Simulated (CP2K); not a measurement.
# PM3 run of AlBSiPH7S (SMILES [SiH3][B](P)[AlH][SH])

What is the energy difference between two shapes of AlBSiPH7S at PM3? 

The calculation is run with CP2K 2026.2.

3 further runs of the same task are left out: 1 that didn't finish, 2 set aside as unsound or not needed.

## Step 1: Starting point

The species is AlBSiPH7S (12 atoms), meant as a singlet with charge 0. As SMILES, `[SiH3][B](P)[AlH][SH]`. The shape comes from a force field and isn't a relaxed structure. This is one conformer, not always the lowest.

Bond lengths: Si1–B2 1.873 Å, B2–P3 1.939 Å, B2–Al4 2.133 Å, Al4–S5 2.226 Å, Si1–H6 1.495 Å, Si1–H7 1.488 Å, Si1–H8 1.473 Å, P3–H9 1.460 Å, P3–H10 1.492 Å, Al4–H11 1.561 Å, S5–H12 1.389 Å. Some angles: Si1–B2–P3 119.6°, Si1–B2–Al4 118.9°, P3–B2–Al4 121.4°, B2–Al4–S5 118.2°, B2–Si1–H6 112.5°, B2–Si1–H7 111.2°, B2–Si1–H8 111.5°, B2–P3–H9 91.6°, B2–P3–H10 92.4°, B2–Al4–H11 118.0°.

## Step 2: Energy and gradient at PM3

The input, molecule.xyz:

```xyz
12

Si    -1.457600     1.084000    -0.421700
B     -0.400300    -0.438400    -0.154200
P     -1.009600    -2.156100    -0.814800
Al     1.480700    -0.228800     0.829300
S      2.068800     1.790100     1.558300
H     -0.756400     2.135100    -1.221300
H     -1.837300     1.710600     0.873300
H     -2.688600     0.761400    -1.163200
H      0.305100    -2.452400    -1.375200
H     -0.679000    -2.838200     0.470800
H      2.325700    -1.517700     1.079300
H      2.725400     2.095200     0.373200
```

The input, qs.inp:

```
&GLOBAL
  PROJECT_NAME qs
  RUN_TYPE ENERGY_FORCE
  PRINT_LEVEL MEDIUM
&END GLOBAL

&FORCE_EVAL
  METHOD QS
  &DFT
    &QS
      METHOD PM3
      EPS_DEFAULT 1.0E-10
      &SE
        &COULOMB
          CUTOFF [angstrom] 50
          RC_RANGE [angstrom] 0
        &END COULOMB
        &EXCHANGE
          CUTOFF [angstrom] 50
          RC_RANGE [angstrom] 0
        &END EXCHANGE
      &END SE
    &END QS
    &POISSON
      PERIODIC NONE
      POISSON_SOLVER ANALYTIC
    &END POISSON
    &SCF
      SCF_GUESS ATOMIC
      EPS_SCF 1.0E-07
      MAX_SCF 80
      ADDED_MOS 8
      &DIAGONALIZATION
        ALGORITHM STANDARD
      &END DIAGONALIZATION
      &MIXING
        METHOD DIRECT_P_MIXING
        ALPHA 0.4
      &END MIXING
    &END SCF
    &PRINT
      &MOMENTS
        PERIODIC F
        REFERENCE COM
        MAX_MOMENT 1
      &END MOMENTS
      &MO ON
        ENERGIES T
        OCCUPATION_NUMBERS T
        NDIGITS 6
        &EACH
          QS_SCF 0
        &END EACH
        ADD_LAST NUMERIC
      &END MO
      &HIRSHFELD OFF
      &END HIRSHFELD
    &END PRINT
  &END DFT
  &SUBSYS
    &CELL
      ABC 17.4 17 14.9
      PERIODIC NONE
    &END CELL
    &TOPOLOGY
      COORD_FILE_NAME molecule.xyz
      COORD_FILE_FORMAT XYZ
      &CENTER_COORDINATES
      &END CENTER_COORDINATES
    &END TOPOLOGY
  &END SUBSYS
  &PRINT
    &FORCES ON
    &END FORCES
  &END PRINT
&END FORCE_EVAL
```

Started as:

```
OMP_NUM_THREADS=1 cp2k.psmp qs.inp > qs.out
```

Standard output:

```text
CP2K| version string:                                       CP2K version 2026.2
[...]
 GLOBAL| Method name                                                        CP2K
[...]
 GLOBAL| Run type                                                   ENERGY_FORCE
[...]
                             - Atoms:                                         12
[...]
                             - Spherical basis functions:                     27
[...]
 Number of electrons:                                                         28
[...]
     1 P_Mix/Diag. 0.40E+00    0.0     0.84151799       -16.9062871387 -1.69E+01
[...]
    63 DIIS/Diag.  0.10E-06    0.0     0.00000010       -21.7508895808 -1.42E-14
  *** SCF run converged in    63 steps ***
  Core-core repulsion energy [eV]:                           1346.30784666651289
  Core Hamiltonian energy [eV]:                              -842.49374991400236
  Two-electron integral energy [eV]:                        -2191.37180471359488
  Electronic energy [eV]:                                   -1938.17965227079958
  Total energy [eV]:                                         -591.87180560428669
  Atomic reference energy [eV]:                               595.69262228965351
  Heat of formation [kcal/mol]:                                88.11013291076850
[...]
 SE_DIPOLE| Moment [Debye]         -1.24744014       0.81232118       1.21442904
 SE_DIPOLE| Derivative [a.u.]       0.00000000       0.00000000       0.00000000
 ENERGY| Total FORCE_EVAL ( QS ) energy [hartree]            -21.750889580784115
 FORCES| Atomic forces [hartree/bohr]
 FORCES|   Atom     x               y               z               |f|
 FORCES|      1  2.70247333E-03 -1.68804506E-04 -1.00994849E-03   2.88995727E-03
 FORCES|      2 -2.42294836E-03 -2.20400932E-02 -6.44243195E-03   2.30898531E-02
 FORCES|      3  3.46866519E-02  9.99572163E-03  2.63421291E-02   4.46876497E-02
 FORCES|      4 -1.87660130E-03 -4.89492654E-03 -1.61616062E-03   5.48579196E-03
 FORCES|      5  9.23554153E-03  1.06642388E-02 -7.21017856E-03   1.58432286E-02
 FORCES|      6  2.71903630E-03 -2.58269714E-03  4.11884158E-04   3.77268227E-03
 FORCES|      7  3.89045239E-04 -1.91791082E-03  2.20785389E-03   2.95031471E-03
 FORCES|      8 -4.41789115E-03 -2.41342537E-03 -1.68164513E-03   5.30757144E-03
 FORCES|      9 -1.86859831E-02  2.68431578E-03  3.11409914E-03   1.91329331E-02
 FORCES|     10 -9.69721582E-03  1.05284658E-02 -2.17805333E-02   2.60629280E-02
 FORCES|     11 -6.11185231E-03  3.97122218E-03 -2.84597195E-03   7.82463421E-03
 FORCES|     12 -6.52025625E-03 -3.82610669E-03  1.05109037E-02   1.29472750E-02
 FORCES| Sum     5.41233725E-16 -6.45317133E-16 -1.17961196E-16
[...]
```

Run time: 0.36 s. Hardware: 1 thread of Arm Neoverse V1, shared host.

## Step 3: The distorted shape at the same level

The input, molecule.xyz:

```xyz
12

Si    -1.432810     1.106103    -0.411223
B     -0.384728    -0.425787    -0.157899
P     -0.997464    -2.190798    -0.803340
Al     1.468844    -0.248418     0.838676
S      2.019306     1.844535     1.550650
H     -0.764964     2.107452    -1.218944
H     -1.846536     1.701932     0.874113
H     -2.697750     0.726184    -1.167957
H      0.358134    -2.419532    -1.400844
H     -0.670753    -2.876923     0.460514
H      2.359697    -1.584691     1.101857
H      2.738479     2.069315     0.379907
```

The input, gas.inp:

```
&GLOBAL
 PROJECT_NAME gas
 RUN_TYPE ENERGY_FORCE
 PRINT_LEVEL MEDIUM
&END

&FORCE_EVAL
 METHOD Quickstep
 &DFT
  CHARGE 0
  MULTIPLICITY 1
  ! Quickstep
  &QS
   METHOD PM3
   EPS_DEFAULT 1.0E-10
   &SE
    &COULOMB
     CUTOFF [angstrom] 50
     RC_RANGE [angstrom] 0
    &END
    &EXCHANGE
     CUTOFF [angstrom] 50
     RC_RANGE [angstrom] 0
    &END
   &END
  &END
  &POISSON
   PERIODIC NONE
   POISSON_SOLVER ANALYTIC
  &END
  &SCF
   SCF_GUESS ATOMIC
   EPS_SCF 1.0E-07
   MAX_SCF 80
   ADDED_MOS 8
   &DIAGONALIZATION
    ALGORITHM STANDARD
   &END
   &MIXING
    METHOD DIRECT_P_MIXING
    ALPHA 0.4
   &END
  &END
  ! extra output
  &PRINT
   &MOMENTS
    PERIODIC F
    REFERENCE COM
    MAX_MOMENT 1
   &END
   &MO ON
    ENERGIES T
    OCCUPATION_NUMBERS T
    NDIGITS 6
    &EACH
     QS_SCF 0
    &END
    ADD_LAST NUMERIC
   &END
   &HIRSHFELD OFF
   &END
  &END
 &END
 ! atoms, cell and kinds
 &SUBSYS
  &CELL
   ABC [angstrom] 17.4 17 15
   PERIODIC NONE
  &END
  &TOPOLOGY
   COORD_FILE_NAME molecule.xyz
   COORD_FILE_FORMAT XYZ
   &CENTER_COORDINATES
   &END
  &END
 &END
 ! extra output
 &PRINT
  &FORCES ON
  &END
 &END
&END
```

Started as:

```
OMP_NUM_THREADS=1 cp2k.psmp -i gas.inp > gas.out 2>&1
```

Standard output:

```text
CP2K| version string:                                       CP2K version 2026.2
[...]
 GLOBAL| Method name                                                        CP2K
[...]
 GLOBAL| Run type                                                   ENERGY_FORCE
[...]
                             - Atoms:                                         12
[...]
                             - Spherical basis functions:                     27
[...]
 Number of electrons:                                                         28
[...]
     1 P_Mix/Diag. 0.40E+00    0.0     0.84665400       -16.9282406318 -1.69E+01
[...]
    43 DIIS/Diag.  0.84E-07    0.0     0.00000010       -21.7455545692 -7.11E-15
  *** SCF run converged in    43 steps ***
  Core-core repulsion energy [eV]:                           1342.29726843479966
  Core Hamiltonian energy [eV]:                              -842.13386711449027
  Two-electron integral energy [eV]:                        -2183.78006775405584
  Electronic energy [eV]:                                   -1934.02390099151808
  Total energy [eV]:                                         -591.72663255671853
  Atomic reference energy [eV]:                               595.69262228965351
  Heat of formation [kcal/mol]:                                91.45790318335960
[...]
 SE_DIPOLE| Moment [Debye]         -1.30973153       1.09943913       1.10643103
 SE_DIPOLE| Derivative [a.u.]       0.00000000       0.00000000       0.00000000
 ENERGY| Total FORCE_EVAL ( QS ) energy [hartree]            -21.745554569219362
 FORCES| Atomic forces [hartree/bohr]
 FORCES|   Atom     x               y               z               |f|
 FORCES|      1 -1.27809244E-02 -1.41611746E-02 -4.66936600E-03   1.96390904E-02
 FORCES|      2 -4.39317849E-03 -2.93779456E-02 -6.04752603E-03   3.03139618E-02
 FORCES|      3  4.17072700E-02  1.81746671E-02  2.04888895E-02   4.98959867E-02
 FORCES|      4  7.32140710E-03 -1.28645801E-02  2.36425474E-03   1.49896672E-02
 FORCES|      5  8.08867292E-03  5.41967263E-03 -9.86849540E-03   1.38631411E-02
 FORCES|      6  7.42718245E-03  5.58376938E-03 -4.67145862E-03   1.04001945E-02
 FORCES|      7  5.06297393E-04  1.28772437E-04  4.38259887E-03   4.41362575E-03
 FORCES|      8  5.63607507E-03  1.29753424E-03  4.10518882E-03   7.09235592E-03
 FORCES|      9 -2.55910534E-02  1.98817820E-03  7.35403705E-03   2.67008750E-02
 FORCES|     10 -7.68749138E-03  9.53553153E-03 -1.92856457E-02   2.28464442E-02
 FORCES|     11 -1.42247798E-02  1.76923481E-02 -5.73378644E-03   2.34145222E-02
 FORCES|     12 -6.00947750E-03 -3.41677328E-03  1.15813091E-02   1.34875825E-02
 FORCES| Sum     9.71445147E-17 -8.74300632E-16  6.93889390E-17
[...]
```

Run time: 0.32 s. Hardware: 1 thread of Arm Neoverse V1, shared host.

## Step 4: What came out

Level: PM3.

```
                                                  quantity          value
                                 first shape: total energy   -21.75089 Eh
                                first shape: dipole moment         1.92 D
                                  first shape: HOMO energy       -9.04 eV
                                  first shape: LUMO energy       -3.28 eV
                                first shape: HOMO–LUMO gap        5.76 eV
    first shape: heat of formation at this unrelaxed shape  88.1 kcal/mol
                     first shape: largest force on an atom     2.298 eV/Å
                             distorted shape: total energy   -21.74555 Eh
                            distorted shape: dipole moment         2.04 D
                              distorted shape: HOMO energy       -9.07 eV
                              distorted shape: LUMO energy       -3.32 eV
                            distorted shape: HOMO–LUMO gap        5.75 eV
distorted shape: heat of formation at this unrelaxed shape  91.5 kcal/mol
                 distorted shape: largest force on an atom     2.566 eV/Å
                    energy change with the atoms displaced       0.145 eV
```

**Reading.** With the atoms displaced the energy rises by 0.15 eV (14.0 kJ/mol). The first shape isn't relaxed at this level, so the change isn't measured from a minimum. The largest force (first shape) is 2.30 eV/Å: the shape isn't a stationary point for this species at this level.
